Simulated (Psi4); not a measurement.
# CH2FNOSi (SMILES O=C=N[SiH2]F): B3LYP/6-31G(d) (Cartesian functions)

Aim: the energy change on altering one bond length of CH2FNOSi at B3LYP/6-31G* (Cartesian functions), from 2 runs. 

The results are computed with Psi4 1.11.

2 further runs of the same task are left out: 2 set aside as unsound or not needed.

## Step 1: The molecule

The species is CH2FNOSi (7 atoms), meant as a singlet with charge 0. As SMILES, `O=C=N[SiH2]F`. Geometry: relaxed at PBE0-D4/def2-TZVP. This is one conformer, not always the lowest.

Bond lengths: O1–C2 1.162 Å, C2–N3 1.195 Å, N3–Si4 1.694 Å, Si4–F5 1.591 Å, Si4–H6 1.475 Å, Si4–H7 1.475 Å. Angles: O1–C2–N3 178.4°, C2–N3–Si4 166.0°, N3–Si4–F5 109.2°, N3–Si4–H6 109.0°, N3–Si4–H7 109.0°, F5–Si4–H6 108.2°, F5–Si4–H7 108.2°, H6–Si4–H7 113.2°.

## Step 2: Energy and forces at B3LYP/6-31G(d) (Cartesian functions)

calc.dat reads:

```
memory 2200 MB

molecule molecule1 {
  0 1
  O     -0.573800    -2.908000    -0.552000
  C     -0.306900    -1.816900    -0.256100
  N     -0.019000    -0.706200     0.076100
  Si     0.212100     0.968300     0.188900
  F     -0.420200     1.671000    -1.091000
  H     -0.490300     1.470300     1.384800
  H      1.659300     1.253600     0.203700
  symmetry c1
  no_reorient
  no_com
}

set basis 6-31G*
set puream false
set e_convergence 1e-09
set d_convergence 1e-08
set scf_type pk
set dft_radial_points 99
set dft_spherical_points 590

energy_value, wavefunction = gradient("b3lyp", return_wfn=True)
oeprop(wavefunction, "WIBERG_LOWDIN_INDICES", "QUADRUPOLE", "DIPOLE")
```

Command:

```sh
$ psi4 -n 1 calc.dat calc.out
```

calc.out:

```text
[...]
  Running in c1 symmetry.
[...]
  Nuclear repulsion =  204.922898825379804
[...]
  Multiplicity = 1
[...]
  Nalpha       = 23
  Nbeta        = 23
[...]
    Number of basis functions: 83
[...]
   @RKS iter   1:  -558.47705341895175   -3.04071e-01   9.56996e-03 ADIIS/DIIS
[...]
   @RKS iter  11:  -558.71448563668957   -1.19371e-11   7.49920e-09 DIIS
[...]
    Orbital Energies [Eh]
    ---------------------
    Doubly Occupied:
       1A    -66.206031     2A    -24.699611     3A    -19.211003
       4A    -14.362883     5A    -10.344390     6A     -5.349039
       7A     -3.709974     8A     -3.707933     9A     -3.705797
      10A     -1.192361    11A     -1.123516    12A     -0.951227
      13A     -0.643041    14A     -0.523897    15A     -0.505941
      16A     -0.481412    17A     -0.479965    18A     -0.453721
      19A     -0.451850    20A     -0.411899    21A     -0.368091
      22A     -0.324155    23A     -0.310552
[...]
  @RKS Final Energy:  -558.71448563668957
   => Energetics <=
    Nuclear Repulsion Energy =            204.9228988253798036
    One-Electron Energy =               -1177.5226531385296767
    Two-Electron Energy =                 456.7956749776182050
    DFT Exchange-Correlation Energy =     -42.9104063011579058
    Empirical Dispersion Energy =           0.0000000000000000
    VV10 Nonlocal Energy =                  0.0000000000000000
    Total Energy =                       -558.7144856366895738
[...]
  -Total Gradient:
     Atom            X                  Y                   Z
    ------   -----------------  -----------------  -----------------
       1        0.006420588009     0.026584274392     0.007053166328
       2       -0.002086104084    -0.008312116416    -0.002357272066
       3       -0.003404813203    -0.010263008414    -0.004456909991
       4       -0.004161485132    -0.003285565334    -0.006912000692
       5        0.004609289560    -0.005256748892     0.009351442128
       6       -0.000294981348     0.000225353174    -0.001598570163
       7       -0.001111620589     0.000313922385    -0.001131807877
[...]
 Multipole Moments:
 ------------------------------------------------------------------------------------
     Multipole            Electronic (a.u.)      Nuclear  (a.u.)        Total (a.u.)
 ------------------------------------------------------------------------------------
 L = 1.  Multiply by 2.5417464519 to convert [e a0] to [Debye]
 Dipole X            :         12.0147982          -11.7317977            0.2830005
 Dipole Y            :         15.1214774          -14.7203996            0.4010778
 Dipole Z            :         21.2405871          -20.7979478            0.4426393
 Magnitude           :                                                    0.6609707
 L = 2.  Multiply by 1.3450342976 to convert [e a0^2] to [Debye ang]
 Quadrupole XX       :        -55.1180433           30.0477139          -25.0703294
 Quadrupole XY       :        -52.7260881           52.5072948           -0.2187933
[...]
```

Wall time 21 s (1 thread of Intel Xeon Platinum 8259CL at 2.50GHz (Skylake/Cascade Lake), shared host); peak memory 1 GiB.

## Step 3: The distorted shape

ch2fnosi.xyz reads:

```xyz
7
CH2FNOSi
O     -0.707253    -3.453564    -0.699954
C     -0.306900    -1.816900    -0.256100
N     -0.019000    -0.706200     0.076100
Si     0.212100     0.968300     0.188900
F     -0.420200     1.671000    -1.091000
H     -0.490300     1.470300     1.384800
H      1.659300     1.253600     0.203700
```

job.py reads:

```python
import psi4

psi4.set_memory('2200 MB')
psi4.set_num_threads(1)
psi4.set_output_file('output.dat', False)

with open('ch2fnosi.xyz') as f:
    atoms = ''.join(f.readlines()[2:])
mol = psi4.geometry('0 1\n' + atoms + 'symmetry c1')

psi4.set_options({
    'basis': '6-31G*',
    'puream': False,
    'e_convergence': 1e-09,
    'd_convergence': 1e-08,
    'scf_type': 'pk',
    'dft_radial_points': 99,
    'dft_spherical_points': 590,
})

energy_value, wavefunction = psi4.gradient("b3lyp", molecule=mol, return_wfn=True)
psi4.oeprop(wavefunction, "WIBERG_LOWDIN_INDICES", "MAYER_INDICES", "MULLIKEN_CHARGES")
print('gradient / Eh bohr^-1')
print(energy_value.np.round(6))
print(f'energy = {wavefunction.energy():.10f} Eh')
```

Command:

```sh
$ python job.py
```

output.dat:

```text
[...]
  Running in c1 symmetry.
[...]
  Nuclear repulsion =  192.249728400742271
[...]
  Multiplicity = 1
[...]
  Nalpha       = 23
  Nbeta        = 23
[...]
    Number of basis functions: 83
[...]
   @RKS iter   1:  -558.24171279758991   -6.95069e-01   1.03234e-02 DIIS/ADIIS
[...]
   @RKS iter  13:  -558.53409894437902   -4.09273e-12   3.60574e-09 DIIS
[...]
    Orbital Energies [Eh]
    ---------------------
    Doubly Occupied:
       1A    -66.235418     2A    -24.724529     3A    -19.185041
       4A    -14.420687     5A    -10.367546     6A     -5.379576
       7A     -3.740538     8A     -3.738517     9A     -3.735913
      10A     -1.216453    11A     -0.996868    12A     -0.876020
      13A     -0.687412    14A     -0.546917    15A     -0.489541
      16A     -0.483610    17A     -0.449798    18A     -0.438412
      19A     -0.430159    20A     -0.426372    21A     -0.374658
      22A     -0.272206    23A     -0.271080
[...]
  @RKS Final Energy:  -558.53409894437902
   => Energetics <=
    Nuclear Repulsion Energy =            192.2497284007422707
    One-Electron Energy =               -1152.0218438603312734
    Two-Electron Energy =                 443.9305204250082397
    DFT Exchange-Correlation Energy =     -42.6925039097982690
    Empirical Dispersion Energy =           0.0000000000000000
    VV10 Nonlocal Energy =                  0.0000000000000000
    Total Energy =                       -558.5340989443790249
[...]
 Multipole Moments:
 ------------------------------------------------------------------------------------
     Multipole            Electronic (a.u.)      Nuclear  (a.u.)        Total (a.u.)
 ------------------------------------------------------------------------------------
 L = 1.  Multiply by 2.5417464519 to convert [e a0] to [Debye]
 Dipole X            :         -1.1090575            1.6629529            0.5538954
 Dipole Y            :          0.3004872            1.2499390            1.5504262
 Dipole Z            :         -2.0687269            2.8028446            0.7341177
 Magnitude           :                                                    1.8026509
[...]
  -Total Gradient:
     Atom            X                  Y                   Z
    ------   -----------------  -----------------  -----------------
       1       -0.036864327520    -0.150024781520    -0.040996731045
       2        0.028208976889     0.120602890571     0.030218770258
       3        0.013157002798     0.056597846110     0.014073569043
       4       -0.007802926063    -0.033278762402    -0.008100957432
       5        0.003764005136    -0.000336256234     0.006907035242
       6       -0.000085726266     0.003180897081    -0.001149662856
       7       -0.000385306460     0.003238193281    -0.000963090765
[...]
  Mulliken Charges: (a.u.)
   Center  Symbol    Alpha    Beta     Spin     Total
       1     O     4.19910  4.19910  0.00000 -0.39820
       2     C     2.76309  2.76309  0.00000  0.47381
       3     N     3.68636  3.68636  0.00000 -0.37272
       4    SI     6.60637  6.60637  0.00000  0.78726
       5     F     4.67793  4.67793  0.00000 -0.35586
       6     H     0.53357  0.53357  0.00000 -0.06714
       7     H     0.53357  0.53357  0.00000 -0.06715
   Total alpha = 23.00000, Total beta = 23.00000, Total charge = -0.00000
  Mayer Bond Indices:
[...]
```

The script printed:

```text
gradient / Eh bohr^-1
[[-3.68640e-02 -1.50025e-01 -4.09970e-02]
 [ 2.82090e-02  1.20603e-01  3.02190e-02]
 [ 1.31570e-02  5.65980e-02  1.40740e-02]
 [-7.80300e-03 -3.32790e-02 -8.10100e-03]
 [ 3.76400e-03 -3.36000e-04  6.90700e-03]
 [-8.60000e-05  3.18100e-03 -1.15000e-03]
 [-3.85000e-04  3.23800e-03 -9.63000e-04]]
energy = -558.5340989444 Eh
```

It took 24 s on 1 thread of Intel Xeon Platinum 8259CL at 2.50GHz (Skylake/Cascade Lake), shared host; peak memory 1 GiB.

## Step 4: Summary of results

At B3LYP/6-31G* (Cartesian functions):

| quantity | value |
| --- | --- |
| first shape: total energy | -558.71449 Eh |
| first shape: dipole moment | 1.68 D |
| first shape: HOMO energy | -8.45 eV |
| first shape: LUMO energy | -0.15 eV |
| first shape: HOMO–LUMO gap | 8.30 eV |
| first shape: largest force on an atom | 1.452 eV/Å |
| distorted shape: total energy | -558.53410 Eh |
| distorted shape: dipole moment | 4.58 D |
| distorted shape: HOMO energy | -7.38 eV |
| distorted shape: LUMO energy | -1.96 eV |
| distorted shape: HOMO–LUMO gap | 5.41 eV |
| distorted shape: largest force on an atom | 8.219 eV/Å |
| energy change with the O1–C2 bond stretched from 1.162 to 1.742 Å | 4.909 eV |

With the O1–C2 bond stretched from 1.162 to 1.742 Å the energy rises by 4.91 eV (474 kJ/mol). The first shape isn't relaxed at this level, so the change isn't measured from a minimum. The largest force (first shape) is 1.45 eV/Å: the shape isn't a stationary point for this species at this level. Mulliken charges (distorted shape) run from -0.40 on O1 to +0.79 on Si4; they depend strongly on the basis.
